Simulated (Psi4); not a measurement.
# CCSD/def2-TZVPP (core potential) run of CsCl (SMILES [Cl][Cs]), part 2 of 2

Psi4 1.11. Earlier steps stand in the parts before.

**3. The triplet**

The input, clcs_ase.py:

```python
import numpy as np
from ase.calculators.psi4 import Psi4
from ase import Atoms

atoms = Atoms(['Cl', 'Cs'], positions=[
    [0.000000, 0.000000, 0.000000],
    [0.000000, 0.000000, 2.906272],
])
calc = Psi4(atoms=atoms, method='ccsd', basis='def2-TZVPP', memory='1600MB', num_threads=1, charge=0, multiplicity=3, label='psi4-calc', reference='uhf')
calc.psi4.set_options({'puream': True, 'e_convergence': 1e-09, 'd_convergence': 1e-08, 'scf_type': 'pk', 'num_frozen_docc': 5, 'maxiter': 100})
atoms.calc = calc

print(f'energy: {atoms.get_potential_energy():.6f} eV')
```

Command:

```
$ python clcs_ase.py
```

psi4-calc.dat:

```text
=> Loading Basis Set <=

    Name: DEF2-TZVPP
    Role: ORBITAL
    Keyword: BASIS

    !!!  WARNING: ECP capability is in beta. Please check occupations closely.  !!!

         ---------------------------------------------------------
                                   SCF
                              UHF Reference
                        1 Threads,   1525 MiB Core
         ---------------------------------------------------------

  ==> Geometry <==

    Molecular point group: c1
    Full point group: C_inf_v

    Geometry (in Angstrom), charge = 0, multiplicity = 3:

       Center              X                  Y                   Z               Mass
    ------------   -----------------  -----------------  -----------------  -----------------
         CL           0.000000000000     0.000000000000    -2.300884548728    34.968852682000
         CS           0.000000000000     0.000000000000     0.605387451272   132.905451961000

  Running in c1 symmetry.

  Rotational constants: A = ************  B =      0.07209  C =      0.07209 [cm^-1]
  Rotational constants: A = ************  B =   2161.24863  C =   2161.24863 [MHz]
  Nuclear repulsion =   27.858408721726665

  Charge       = 0
  Multiplicity = 3
  Electrons    = 26
  Nalpha       = 14
  Nbeta        = 12

  ==> Algorithm <==

  SCF Algorithm Type is PK.
  DIIS enabled.
  MOM disabled.
  Fractional occupation disabled.
  Guess Type is SAD.
  Energy threshold   = 1.00e-09
  Density threshold  = 1.00e-08
  Integral threshold = 1.00e-12

  ==> Primary Basis <==

  Basis Set: DEF2-TZVPP
    Blend: DEF2-TZVPP
    Number of shells: 26
    Number of basis functions: 78
    Number of Cartesian functions: 90
    Spherical Harmonics?: true
    Max angular momentum: 3

  Core potential: DEF2-TZVPP
    Number of shells: 4
    Number of ECP primitives: 10
    Number of ECP core electrons: 46
    Max angular momentum: 3

  ==> Integral Setup <==

  Using in-core PK algorithm.
   Calculation information:
      Number of atoms:                   2
      Number of AO shells:              26
      Number of primitives:             44
      Number of atomic orbitals:        90
      Number of basis functions:        78

      Integral cutoff                 1.00e-12
      Number of threads:                 1

  Performing in-core PK
  Using 9495642 doubles for integral storage.
  We computed 59664 shell quartets total.
  Whereas there are 61776 unique shell quartets.

  ==> DiskJK: Disk-Based J/K Matrices <==

    J tasked:                  Yes
    K tasked:                  Yes
    wK tasked:                  No
    Memory [MiB]:             1144
    Schwarz Cutoff:          1E-12

  Minimum eigenvalue in the overlap matrix is 2.7967877616E-02.
  Reciprocal condition number of the overlap matrix is 8.4290823059E-03.
    Using symmetric orthogonalization.

  ==> Pre-Iterations <==

  SCF Guess: Superposition of Atomic Densities via on-the-fly atomic UHF (no occupation information).

   -------------------------
    Irrep   Nso     Nmo
   -------------------------
     A         78      78
   -------------------------
    Total      78      78
   -------------------------

  ==> Iterations <==

                        Total Energy        Delta E     RMS |[F,P]|

   @UHF iter SAD:  -478.62310637301402   -4.78623e+02   0.00000e+00
   @UHF iter   1:  -479.27436848094374   -6.51262e-01   2.41944e-03 ADIIS/DIIS
   @UHF iter   2:  -479.30082792578150   -2.64594e-02   7.68352e-04 ADIIS/DIIS
   @UHF iter   3:  -479.30458833963240   -3.76041e-03   3.04090e-04 ADIIS/DIIS
   @UHF iter   4:  -479.30541345638716   -8.25117e-04   7.21568e-05 DIIS
   @UHF iter   5:  -479.30547551565917   -6.20593e-05   2.23007e-05 DIIS
   @UHF iter   6:  -479.30548186006280   -6.34440e-06   8.19018e-06 DIIS
   @UHF iter   7:  -479.30548345185508   -1.59179e-06   2.71108e-06 DIIS
   @UHF iter   8:  -479.30548364773256   -1.95877e-07   9.15348e-07 DIIS
   @UHF iter   9:  -479.30548366749412   -1.97616e-08   4.14220e-07 DIIS
   @UHF iter  10:  -479.30548367242261   -4.92849e-09   1.75301e-07 DIIS
   @UHF iter  11:  -479.30548367365969   -1.23708e-09   5.29573e-08 DIIS
   @UHF iter  12:  -479.30548367384762   -1.87924e-10   2.72521e-08 DIIS
   @UHF iter  13:  -479.30548367389798   -5.03633e-11   1.51446e-08 DIIS
   @UHF iter  14:  -479.30548367391816   -2.01794e-11   5.36698e-09 DIIS
  Energy and wave function converged.

  ==> Post-Iterations <==

   @Spin Contamination Metric:   1.063183503E-02
   @S^2 Expected:                2.000000000E+00
   @S^2 Observed:                2.010631835E+00
   @S   Expected:                1.000000000E+00
   @S   Observed:                1.000000000E+00

    Orbital Energies [Eh]
    ---------------------

    Alpha Occupied:

       1A   -104.927947     2A    -10.654498     3A     -8.140335
       4A     -8.115666     5A     -8.115666     6A     -1.330294
       7A     -1.184934     8A     -0.727266     9A     -0.687971
      10A     -0.687971    11A     -0.595206    12A     -0.545144
      13A     -0.545144    14A     -0.122905

    Alpha Virtual:

      15A      0.016414    16A      0.016414    17A      0.023993
      18A      0.043038    19A      0.043038    20A      0.044824
      21A      0.047243    22A      0.047243    23A      0.057615
      24A      0.127664    25A      0.127664    26A      0.129487
      27A      0.129487    28A      0.157937    29A      0.355722
      30A      0.355722    31A      0.388764    32A      0.434723
[... 13 lines of this table left out ...]
      72A      8.563787    73A      8.587433    74A     11.378962
      75A     11.395733    76A     11.395733    77A     20.054928
      78A     24.944703

    Beta Occupied:

       1A   -104.915500     2A    -10.642990     3A     -8.109377
       4A     -8.109377     5A     -8.089649     6A     -1.322191
       7A     -1.063937     8A     -0.687464     9A     -0.684598
      10A     -0.684598    11A     -0.523682    12A     -0.523682

    Beta Virtual:

      13A     -0.083095    14A      0.012851    15A      0.041604
      16A      0.041604    17A      0.045061    18A      0.051296
      19A      0.051296    20A      0.053594    21A      0.053594
      22A      0.055501    23A      0.080774    24A      0.140408
      25A      0.140408    26A      0.142442    27A      0.142442
      28A      0.173763    29A      0.377545    30A      0.377545
[... 14 lines of this table left out ...]
      73A      8.604179    74A     11.401374    75A     11.401374
      76A     11.424959    77A     20.055811    78A     24.960930

    Final Occupation by Irrep:
              A
    DOCC [    12 ]
    SOCC [     2 ]
    NA   [    14 ]
    NB   [    12 ]

  @UHF Final Energy:  -479.30548367391816

   => Energetics <=

    Nuclear Repulsion Energy =             27.8584087217266649
    One-Electron Energy =                -722.5897955539694522
    Two-Electron Energy =                 215.4259031583246724
    Total Energy =                       -479.3054836739181610

  UHF NO Occupations:
  HONO-2 :   12  A 1.9956295
  HONO-1 :   13  A 1.0000000
  HONO-0 :   14  A 1.0000000
  LUNO+0 :   15  A 0.0043705
  LUNO+1 :   16  A 0.0003023
  LUNO+2 :   17  A 0.0002256
  LUNO+3 :   18  A 0.0002256

Computation Completed

Properties will be evaluated at   0.000000,   0.000000,   0.000000 [a0]

Properties computed using the SCF density matrix

 Multipole Moments:

 ------------------------------------------------------------------------------------
     Multipole            Electronic (a.u.)      Nuclear  (a.u.)        Total (a.u.)
 ------------------------------------------------------------------------------------

 L = 1.  Multiply by 2.5417464519 to convert [e a0] to [Debye]
 Dipole X            :         -0.0000281            0.0000000           -0.0000281
 Dipole Y            :         -0.0000057            0.0000000           -0.0000057
 Dipole Z            :         62.5107718          -63.6205596           -1.1097878
 Magnitude           :                                                    1.1097878

 ------------------------------------------------------------------------------------

	total time  =          5 seconds =       0.08 minutes
 MINTS: Wrapper to libmints.

   Calculation information:
      Number of threads:                 1
      Number of atoms:                   2
      Number of AO shells:              26
      Number of SO shells:              26
      Number of primitives:             44
      Number of atomic orbitals:        90
      Number of basis functions:        78

      Number of irreps:                  1
      Integral cutoff                 1.00e-12
      Number of functions per irrep: [  78 ]

 OEINTS: Overlap, kinetic, potential, dipole, and quadrupole integrals
         stored in file 35.

      Computing two-electron integrals...done
      Computed 942821 non-zero two-electron integrals.
        Stored in file 33.

	Wfn Parameters:
	--------------------
	Wavefunction         = CCSD
	Number of irreps     = 1
	Number of MOs        = 78
	Number of active MOs = 73
	AO-Basis             = NONE
	Semicanonical        = false
	Reference            = UHF
	Print Level          = 1

	IRREP	# MOs	# FZDC	# DOCC	# SOCC	# VIRT	# FZVR
	-----	-----	------	------	------	------	------
	 A	   78	    5	    7	    2	    64	    0
	Transforming integrals...
	IWL integrals will be deleted.
	(OO|OO)...
	Presorting SO-basis two-electron integrals.
	Sorting File: SO Ints (nn|nn) nbuckets = 1
	Constructing frozen core operators
	Starting AA/AB first half-transformation.
	Sorting AA/AB half-transformed integrals.
	Starting BB first half-transformation.
	Sorting BB half-transformed integrals.
	First half integral transformation complete.
	Starting AA second half-transformation.
	Starting AB second half-transformation.
	Starting BB second half-transformation.
	Two-electron integral transformation complete.
	(OO|OV)...
	Starting AA second half-transformation.
	Starting AB second half-transformation.
	Starting BB second half-transformation.
	Two-electron integral transformation complete.
	(OO|VV)...
	Starting AA second half-transformation.
	Starting AB second half-transformation.
	Starting BB second half-transformation.
	Two-electron integral transformation complete.
	(OV|OO)...
	Starting AA/AB first half-transformation.
	Sorting AA/AB half-transformed integrals.
	Starting BB first half-transformation.
	Sorting BB half-transformed integrals.
	First half integral transformation complete.
	Starting AA second half-transformation.
	Starting AB second half-transformation.
	Starting BB second half-transformation.
	Two-electron integral transformation complete.
	(OV|OV)...
	Starting AA second half-transformation.
	Starting AB second half-transformation.
	Starting BB second half-transformation.
	Two-electron integral transformation complete.
	(OV|VV)...
	Starting AA second half-transformation.
	Starting AB second half-transformation.
	Starting BB second half-transformation.
	Two-electron integral transformation complete.
	(VV|OO)...
	Starting AA/AB first half-transformation.
	Sorting AA/AB half-transformed integrals.
	Starting BB first half-transformation.
	Sorting BB half-transformed integrals.
	First half integral transformation complete.
	Starting AA second half-transformation.
	Starting AB second half-transformation.
	Starting BB second half-transformation.
	Two-electron integral transformation complete.
	(VV|OV)...
	Starting AA second half-transformation.
	Starting AB second half-transformation.
	Starting BB second half-transformation.
	Two-electron integral transformation complete.
	(VV|VV)...
	Starting AA second half-transformation.
	Starting AB second half-transformation.
	Starting BB second half-transformation.
	Two-electron integral transformation complete.
	Frozen core energy     =   -461.12428750266798

	Size of irrep 0 of <AB|CD> integrals:      4.064 (MW) /     32.514 (MB)
	Total:                                     4.064 (MW) /     32.514 (MB)

	Size of irrep 0 of <ab|cd> integrals:      4.601 (MW) /     36.808 (MB)
	Total:                                     4.601 (MW) /     36.808 (MB)

	Size of irrep 0 of <Ab|Cd> integrals:     17.842 (MW) /    142.737 (MB)
	Total:                                    17.842 (MW) /    142.737 (MB)

	Size of irrep 0 of <IA|BC> integrals:      2.359 (MW) /     18.874 (MB)
	Total:                                     2.359 (MW) /     18.874 (MB)

	Size of irrep 0 of <ia|bc> integrals:      2.012 (MW) /     16.100 (MB)
	Total:                                     2.012 (MW) /     16.100 (MB)

	Size of irrep 0 of <Ia|Bc> integrals:      2.509 (MW) /     20.072 (MB)
	Total:                                     2.509 (MW) /     20.072 (MB)

	Size of irrep 0 of <iA|bC> integrals:      1.892 (MW) /     15.139 (MB)
	Total:                                     1.892 (MW) /     15.139 (MB)

	Size of irrep 0 of tIjAb amplitudes:       0.266 (MW) /      2.129 (MB)
	Total:                                     0.266 (MW) /      2.129 (MB)

	Nuclear Rep. energy          =     27.85840872172666
	SCF energy                   =   -479.30548367391816
	One-electron energy          =    -80.16222124581273
	Two-electron (AA) energy     =      8.94558156126042
	Two-electron (BB) energy     =      5.62415568190163
	Two-electron (AB) energy     =     19.55287910967266
	Two-electron energy          =     34.12261635283470
	Reference energy             =   -479.30548367391935

	total time  =         18 seconds =       0.30 minutes
            **************************
            *                        *
            *        CCENERGY        *
            *                        *
            **************************

    Nuclear Rep. energy (wfn)     =   27.858408721726665
    SCF energy          (wfn)     = -479.305483673918161
    Reference energy    (file100) = -479.305483673919355

    Input parameters:
    -----------------
    Wave function   =     CCSD
    Reference wfn   =     UHF
    Brueckner       =     No
    Memory (Mbytes) =     1600.0
    Maxiter         =    100
    R_Convergence   =     1.0e-07
    E_Convergence   =     1.0e-09
    Restart         =     Yes
    DIIS            =     Yes
    AO Basis        =     NONE
    ABCD            =     NEW
    Cache Level     =     2
    Cache Type      =     LRU
    Print Level     =     1
    Num. of threads =     1
    # Amps to Print =     10
    Print MP2 Amps? =     No
    Analyze T2 Amps =     No
    Print Pair Ener =     No
    Local CC        =     No
    SCS-MP2         =     False
    SCSN-MP2        =     False
    SCS-CCSD        =     False

MP2 correlation energy -0.3068181893357237
                Solving CC Amplitude Equations
                ------------------------------
  Iter             Energy              RMS        T1Diag      D1Diag    New D1Diag    D2Diag
  ----     ---------------------    ---------   ----------  ----------  ----------   --------
     0        -0.306818189335724    0.000e+00    0.000000    0.000000    0.000000    0.000000
     1        -0.332708091040318    6.719e-02    0.012247    0.000000    0.000000    0.000000
     2        -0.341956112509951    2.606e-02    0.019643    0.000000    0.000000    0.000000
     3        -0.342456501066296    1.114e-02    0.023703    0.000000    0.000000    0.000000
     4        -0.341964071841697    4.250e-03    0.025518    0.000000    0.000000    0.000000
     5        -0.341870172667966    1.691e-03    0.025874    0.000000    0.000000    0.000000
[... 17 lines of this table left out ...]
    23        -0.341893885070566    7.141e-08    0.026087    0.000000    0.000000    0.000000
    24        -0.341893885693012    3.554e-08    0.026087    0.000000    0.000000    0.000000

    Iterations converged.

    Largest TIA Amplitudes:
              8   8         0.0759023080
              8   2         0.0435267851
              8   5        -0.0327761065
              8  29        -0.0140849162
              8  30         0.0112164869
              8  13         0.0102036435
              2  17         0.0054189588
              4  15        -0.0046840054
              3  14        -0.0046840054
              8  16         0.0043439741

    Largest Tia Amplitudes:
              2   0        -0.0239748612
              1  32         0.0154735326
              1  18         0.0127848558
              1  29         0.0097791129
              1  26        -0.0075461711
              3  16         0.0058517463
              4  17        -0.0058517462
              2  15        -0.0052439299
              2  19         0.0046518992
              2  18         0.0045524929

    Largest TIJAB Amplitudes:
      7   6  26  25         0.0392175368
      4   3  22  21        -0.0226330145
      4   3  21  10        -0.0162107966
      4   3  22   9         0.0162107966
      6   5  28  16        -0.0156547581
      7   5  27  16        -0.0156547567
      7   5  23  18         0.0149321018
      6   5  24  18         0.0149321018
      7   6  24  23         0.0138217775
      7   6  28  27         0.0134174615

    Largest Tijab Amplitudes:
      6   5  28  27        -0.0379125251
      4   3  23  22         0.0224063762
      5   1  30   0         0.0169303579
      6   1  31   0         0.0169303577
      6   5  31  30        -0.0166520477
      4   3  22  12         0.0164770268
      4   3  23  11        -0.0164770268
      4   2  20  18         0.0157615998
      3   2  21  18         0.0157615998
      6   5  25  24         0.0147087805

    Largest TIjAb Amplitudes:
      6   5  26  27        -0.0394564736
      6   5  25  28        -0.0394564720
      7   6  25  28        -0.0394564663
      7   6  26  27        -0.0394564646
      6   1  28   0         0.0353972602
      7   1  27   0         0.0353972547
      6   5  28  30        -0.0343582195
      7   6  27  31        -0.0343582188
      6   5  24  25        -0.0275496612
      7   6  23  24        -0.0275496612

    SCF energy       (wfn)                    = -479.305483673918161
    Reference energy (file100)                = -479.305483673919355

    Opposite-spin MP2 correlation energy      =   -0.228786168091639
    Same-spin MP2 correlation energy          =   -0.078032021244085
    Singles MP2 correlation energy            =   -0.000000000000000
    MP2 correlation energy                    =   -0.306818189335724
      * MP2 total energy                      = -479.612301863255084

    Opposite-spin CCSD correlation energy     =   -0.265015303936075
    Same-spin CCSD correlation energy         =   -0.076878581756937
    Singles CCSD correlation energy           =    0.000000000000000
    CCSD correlation energy                   =   -0.341893885693012
      * CCSD total energy                     = -479.647377559612380
```

Standard output:

```text
energy: -13051.869946 eV
```

Wall time 1.7 min (1 thread of AMD EPYC 7R43 (Zen 3), shared host); peak memory 0.53 GiB.

**4. Summary of results**

The summary covers parts 1 to 2.

Level: CCSD/def2-TZVPP (core potential), 5 core orbitals frozen.

| quantity | value |
| --- | --- |
| singlet: total energy | -479.81772 Eh |
| singlet: HOMO energy (Hartree–Fock orbitals) | -9.02 eV |
| singlet: LUMO energy (Hartree–Fock orbitals) | -0.17 eV |
| singlet: HOMO–LUMO gap (Hartree–Fock orbitals) | 8.86 eV |
| singlet: correlation energy (5 core orbitals frozen) | -365.1 mEh |
| singlet: T1 diagnostic | 0.006 |
| triplet: total energy | -479.64738 Eh |
| triplet: HOMO energy (Hartree–Fock orbitals) (highest over α and β) | -3.34 eV |
| triplet: LUMO energy (Hartree–Fock orbitals) (lowest over α and β) | -2.26 eV |
| triplet: correlation energy (5 core orbitals frozen) | -341.9 mEh |
| triplet: ⟨S²⟩ of the reference determinant | 2.011 |
| triplet: T1 diagnostic | 0.026 |
| vertical energy of the triplet above the singlet | 4.635 eV |

**Reading.** At this shape the triplet lies 4.64 eV (447 kJ/mol) above the singlet.
